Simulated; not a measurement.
# Zn3Hg: the cost of one run

Method: DFT PBE, scalar-relativistic, plane waves, PAW.

1 further run of the same task is left out (it didn't finish).

## 1. The starting structure

The structure is hexagonal, space group P6/mmm (No. 191). Conventional cell: a = 4.259 Å, b = 4.259 Å, c = 4.495 Å, α = 90.00°, β = 90.00°, γ = 120.00°. Zn (site symmetry 6/mmm) is surrounded by 2 Hg at 2.25 Å. Zn (site symmetry -6m2) has 3 Zn at 2.46 Å and 3 Hg at 2.46 Å as nearest neighbours. Around Hg (site symmetry 6/mmm) lie 8 Zn at 2.25 to 2.46 Å.

Structure file:

```cif
data_structure
_symmetry_space_group_name_H-M 'P 1'
_symmetry_Int_Tables_number 1
_cell_length_a 4.2592
_cell_length_b 4.2592
_cell_length_c 4.4952
_cell_angle_alpha 90.000
_cell_angle_beta 90.000
_cell_angle_gamma 120.000
_cell_volume 70.62
loop_
_atom_site_label
_atom_site_type_symbol
_atom_site_fract_x
_atom_site_fract_y
_atom_site_fract_z
_atom_site_occupancy
Zn1 Zn 0.00000 0.00000 0.50000 1
Zn2 Zn 0.33333 0.66667 0.00000 1
Zn3 Zn 0.66667 0.33333 0.00000 1
Hg1 Hg 0.00000 0.00000 0.00000 1
```

This is candidate A: Li3N type (P6/mmm, No. 191).

(A quick probe on a coarse mesh, which set the mesh and smearing, is not shown.)

## 3. Coarse relaxation (candidate A)

Input file input.yaml:

```yaml
crystal:
  lattice:
    - [4.2592299189, 0.0, 0.0]
    - [-2.1296149595, 3.6886013104, 0.0]
    - [0.0, 0.0, 4.4951751946]
  atoms:
    - { symbol: Zn, position: [0.0, 0.0, 0.5] }
    - { symbol: Zn, position: [0.3333333333, 0.6666666667, 0.0] }
    - { symbol: Zn, position: [0.6666666667, 0.3333333333, 0.0] }
    - { symbol: Hg, position: [0.0, 0.0, 0.0] }
basis:
  ecutwfc: 420
kpoints:
  mp_grid: { grid: [6, 6, 4] }
hamiltonian:
  xc: pbe
scf:
  occupations: { method: gaussian, width: 0.1 }
  lower_state_search: "off"
output:
  forces: true
  stress: true
  eigenvalues: true
relax:
  adjacent_minimum: "off"
  f_tol: 0.04
  max_steps: 70
  cell: { stress_tol: 0.4 }
```

On the command line:

```
$ dft run input.yaml --threads 1 --pin off --max-ram 2560MiB --backend cpu --events-out ev --progress --plain --runs-dir out
```

What time and memory should one allow on 1 thread of Intel Xeon at 2.70GHz, shared host?

About 54 s, with a peak of 0.43 GiB.
